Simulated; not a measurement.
# SnSe (SMILES [Se][Sn]): levels of theory compared

Wanted: a comparison of 6 runs (SVWN5/STO-3G, UB3LYP/STO-3G, UPBE/STO-3G, UPBE0/STO-3G, MP2/STO-3G, UMP2/STO-3G) of SnSe. 

The results are computed with an electronic-structure code.

57 further runs of the same task are left out: 19 that didn't finish, 38 set aside as unsound or not needed.

### 1 Starting point

SnSe has 2 atoms, charge 0, and is taken as a singlet. As SMILES, `[Se][Sn]`. The Sn2–Se1 distance was set to 3.488 Å, away from the relaxed value.

Bond lengths: Se1–Sn2 3.488 Å.

### 2 A single-point energy at SVWN5/STO-3G (run 1)

run.yaml reads:

```yaml
crystal:
  periodic: [false, false, false]
  atoms:
    - {symbol: Se, position_ang: [0.000000, -0.000000, -1.156090]}
    - {symbol: Sn, position_ang: [-0.000000, 0.000000, 2.331810]}
basis:
  gaussian: {orbitals: STO-3G}
accuracy: high
hamiltonian: {xc: {name: SVWN5}}
```

On the command line:

```bash
$ dft run run.yaml --threads 1 --pin off --max-ram 3480MiB --events-out events.jsonl --progress --plain --runs-dir runs
```

Standard output:

```text
Warning: RAYON_NUM_THREADS=1 ignored (pool sized by the plan → 1); use --threads N
Functional definition: SVWN5
  name "SVWN5"
  exchange = slater_x
  correlation = vwn5_c
669 factors; integrals over basis functions are off by at most 5.0e-9 eV
mean field evaluation 1: about -226673.8028 eV, gradient 2.5e1 eV
mean field evaluation 2: about -226572.4436 eV, gradient 3.4e1 eV
mean field evaluation 4: about -226673.7283 eV, gradient 2.4e1 eV
mean field evaluation 8: about -226688.8029 eV, gradient 1.2e-2 eV
mean field evaluation 16: about -226681.0295 eV, gradient 3.8e1 eV
mean field evaluation 32: about -226688.0995 eV, gradient 1.2e-1 eV
mean field evaluation 64: about -226686.5921 eV, gradient 1.0e1 eV
mean field evaluation 96: about -226687.6056 eV, gradient 4.0e0 eV
mean field -226688.77854362 eV, -8330.6589563053 hartree, gradient 5.0e-8 eV, S^2 0.000000; 7 other end points of the search recorded, 0 dependent functions left out
reference -226688.77854550 eV, -8330.6589563743 hartree; 42, 42 occupied and 3, 3 virtual orbitals, 669 factors
Total energy: -226688.77854550 eV, -8330.6589563743 hartree
```

Run time: 4.8 s. Hardware: 1 thread of Arm Neoverse V1, shared host; peak memory 0.1 GiB.

### 3 The energy at UB3LYP/STO-3G (run 2)

in.yaml reads:

```yaml
basis:
  gaussian:
    orbitals: STO-3G
crystal:
  periodic: [false, false, false]
  atoms:
    - {symbol: Se, position_ang: [0.000000, -0.000000, -1.156090]}
    - {symbol: Sn, position_ang: [-0.000000, 0.000000, 2.331810]}
magnetization:
  spin_polarized: true
hamiltonian:
  xc: {name: B3LYP}
accuracy: high
```

On the command line:

```bash
$ dft run in.yaml --threads 1 --pin off --max-ram 3480MiB --events-out events.jsonl --progress --plain --runs-dir runs
```

Standard output, shortened:

```text
Warning: RAYON_NUM_THREADS=1 ignored (pool sized by the plan → 1); use --threads N
Functional definition: B3LYP
  name "B3LYP"
[...]
669 factors; integrals over basis functions are off by at most 5.0e-9 eV
[...]
mean field -226943.42672476 eV, -8340.0171043553 hartree, gradient 5.7e-8 eV, S^2 1.196887; 20 other end points of the search recorded, 0 dependent functions left out
reference -226943.42675414 eV, -8340.0171054351 hartree; 42, 42 occupied and 3, 3 virtual orbitals, 669 factors
Total energy: -226943.42675414 eV, -8340.0171054351 hartree
```

It took 29 s on 1 thread of Arm Neoverse V1, shared host; peak memory 0.22 GiB.

### 4 A single-point energy at UPBE/STO-3G (run 3)

in.yaml reads:

```yaml
crystal:
  periodic: [false, false, false]
  atoms:
    - {symbol: Se, position_ang: [0.000000, -0.000000, -1.156090]}
    - {symbol: Sn, position_ang: [-0.000000, 0.000000, 2.331810]}
basis:
  gaussian: {orbitals: STO-3G}
magnetization: {spin_polarized: true, initial_magnetization: 0}
hamiltonian: {xc: {name: PBE}}
accuracy: high
```

On the command line:

```bash
$ dft run in.yaml --threads 1 --pin off --max-ram 3480MiB --events-out events.jsonl --progress --plain --runs-dir runs
```

Standard output, shortened:

```text
Warning: RAYON_NUM_THREADS=1 ignored (pool sized by the plan → 1); use --threads N
Functional definition: PBE
  name "PBE"
[...]
669 factors; integrals over basis functions are off by at most 5.0e-9 eV
[...]
mean field -226916.09176966 eV, -8339.0125632838 hartree, gradient 6.9e-8 eV, S^2 1.104424; 17 other end points of the search recorded, 0 dependent functions left out
reference -226916.09177172 eV, -8339.0125633595 hartree; 42, 42 occupied and 3, 3 virtual orbitals, 669 factors
Total energy: -226916.09177172 eV, -8339.0125633595 hartree
```

It took 18 s on 1 thread of Arm Neoverse V1, shared host; peak memory 0.14 GiB.

Runs 4 to 5 aren't shown in full; the table further down has their settings and results.

### 5 The energy at UMP2/STO-3G (run 6)

in.yaml reads:

```yaml
crystal:
  periodic: [false, false, false]
  atoms:
    - {symbol: Se, position_ang: [0.000000, -0.000000, -1.156090]}
    - {symbol: Sn, position_ang: [-0.000000, 0.000000, 2.331810]}
basis:
  gaussian:
    orbitals: STO-3G
magnetization:
  spin_polarized: true
  initial_magnetization: 0
correlation:
  method: mp2
  frozen_orbitals: {Se: 9, Sn: 18}
accuracy: high
```

On the command line:

```bash
$ dft run in.yaml --threads 1 --pin off --max-ram 3480MiB --events-out events.jsonl --progress --plain --runs-dir runs
```

Standard output, shortened:

```text
Warning: RAYON_NUM_THREADS=1 ignored (pool sized by the plan → 1); use --threads N
Functional definition: HF
  name "HF"
[...]
669 factors; integrals over basis functions are off by at most 5.0e-9 eV
[...]
mean field -226854.57446665 eV, -8336.7518440962 hartree, gradient 6.6e-9 eV, S^2 1.726561; 21 other end points of the search recorded, 0 dependent functions left out
27 core orbitals not correlated: weight in the atoms' cores, before any rotation towards them, 1.000 or more for the frozen orbitals, at most 0.000 for the correlated occupied ones
reference -226854.57446665 eV, -8336.7518440962 hartree; 15, 15 occupied and 3, 3 virtual orbitals, 669 factors
second order -0.26287326 eV of doubles, -0.00000000 eV of singles
Total energy: -226854.83733992 eV, -8336.7615045105 hartree
```

Wall time 14 s (1 thread of Arm Neoverse V1, shared host); peak memory 0.17 GiB.

### 6 Overview of the runs

```tsv
run	level	frozen core orbitals	energy (Eh)	wall time
1	SVWN5/STO-3G	–	-8330.658956	4.8 s
2	UB3LYP/STO-3G	–	-8340.017105	29 s
3	UPBE/STO-3G	–	-8339.012563	18 s
4	UPBE0/STO-3G	–	-8339.543709	10 s
5	MP2/STO-3G	27	-8336.677870	5.1 s
6	UMP2/STO-3G	27	-8336.761505	14 s
```

### 7 Results

| quantity | value |
| --- | --- |
| run 6: total energy | -8336.76150 Eh |
| run 6: correlation energy (27 core orbitals frozen) | -9.7 mEh |
| run 6: ⟨S²⟩ of the reference determinant | 1.727 |

Totals of different functionals can't be ranked against each other. In run 5 the log says that unrestricted orbitals would lower the reference, so the values rest on an unstable closed-shell determinant (other closed-shell runs at this shape may share the fault). In runs 1, 2, 3, 4, 5, 6 the basis is minimal, so the values are rough. In runs 1, 2, 3, 4, 5, 6 relativity is left out where basis or elements ask for it. Spin contamination of the reference: run 6 ⟨S²⟩ = 1.73, run 4 ⟨S²⟩ = 1.24, run 2 ⟨S²⟩ = 1.20, run 3 ⟨S²⟩ = 1.10. Where it is this large, the reference is a mixture of spin states, and values that rest on it are in doubt. All runs together took 80 s, the longest 29 s.
